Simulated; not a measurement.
# ZrS2: the cost of one run

Method: DFT PBE+D3(BJ), scalar-relativistic, plane waves, PAW.

### 1 The system as given

It takes space group P-3m1 (No. 164, trigonal). The conventional cell has a = 3.630 Å, b = 3.630 Å, c = 5.850 Å, α = 90.00°, β = 90.00°, γ = 120.00°. Zr (site symmetry -3m) has 6 S at 2.55 Å in its first shell of neighbours. S (site symmetry 3m) is surrounded by 3 Zr at 2.55 Å.

Coordinates:

```cif
data_structure
_symmetry_space_group_name_H-M 'P-3m1'
_symmetry_Int_Tables_number 164
_cell_length_a 3.6300
_cell_length_b 3.6300
_cell_length_c 5.8500
_cell_angle_alpha 90.000
_cell_angle_beta 90.000
_cell_angle_gamma 120.000
_cell_volume 66.76
loop_
_atom_site_label
_atom_site_type_symbol
_atom_site_symmetry_multiplicity
_atom_site_Wyckoff_symbol
_atom_site_fract_x
_atom_site_fract_y
_atom_site_fract_z
_atom_site_occupancy
Zr1 Zr 1 a 0.00000 0.00000 0.00000 1
S1 S 2 d 0.33333 0.66667 0.24920 1
```

The structure comes from the Crystallography Open Database.

### 7 The grid

Atoms count from 1 in the order of the input.

The upper layer of a bilayer is slid over the lower one; relaxed at each slide: nothing; the origin of the map has S4 above S3; the distance between the facing planes is held at 3.29 Å.

First coordinate, slide of the upper layer along the first cell vector, from S4 above S3: 6 values from 0.000 to 0.833, periodic. Second coordinate, slide of the upper layer along the second cell vector, from S4 above S3: 6 values from 0.000 to 0.833, periodic.

Nothing else is relaxed. Points are written as (first, second).

The two vectors of the plane (Å): (3.649, 0.000, 0.000); (-1.824, 3.160, 0.000).

(The set-up runs are not shown.)

### 8 The run at (0/6, 0/6) of the map's two axes

Contents of input.yaml:

```yaml
crystal:
  lattice:
    - [3.6488385572, 0.0, 0.0]
    - [-1.8244192786, 3.1599868848, 0.0]
    - [0.0, 0.0, 23.3343004398]
  atoms:
    - { symbol: S, position: [0.6666666667, 0.3333333333, 0.1928491498] }
    - { symbol: Zr, position: [0.0, 0.0, 0.2553569208] }
    - { symbol: S, position: [0.3333333333, 0.6666666667, 0.3178646919] }
    - { symbol: S, position: [0.3333333333, 0.6666666667, 0.4588588481] }
    - { symbol: Zr, position: [1.0, 1.0, 0.5213666191] }
    - { symbol: S, position: [0.6666666667, 0.3333333333, 0.5838743902] }
basis:
  ecutwfc: 420
kpoints:
  mp_grid: { grid: [9, 9, 1] }
hamiltonian:
  xc: pbe
  pseudopotentials: { kind: paw, paw: { folder: soft_1 } }
  dispersion: d3bj
scf:
  occupations: { method: gaussian, width: 0.05 }
output:
  forces: true
  eigenvalues: true
efield:
  axis: 3
  dipole_correction: true
  ramp_width: 0.04
```

Started as:

```sh
> dft run input.yaml --threads 1 --pin off --max-ram 3072MiB --backend cpu --events-out ev --progress --plain --runs-dir out
```

Q: Estimate wall time and peak memory on 1 thread of Arm Neoverse V1, shared host.

About 11 s, with a peak of 0.41 GiB.
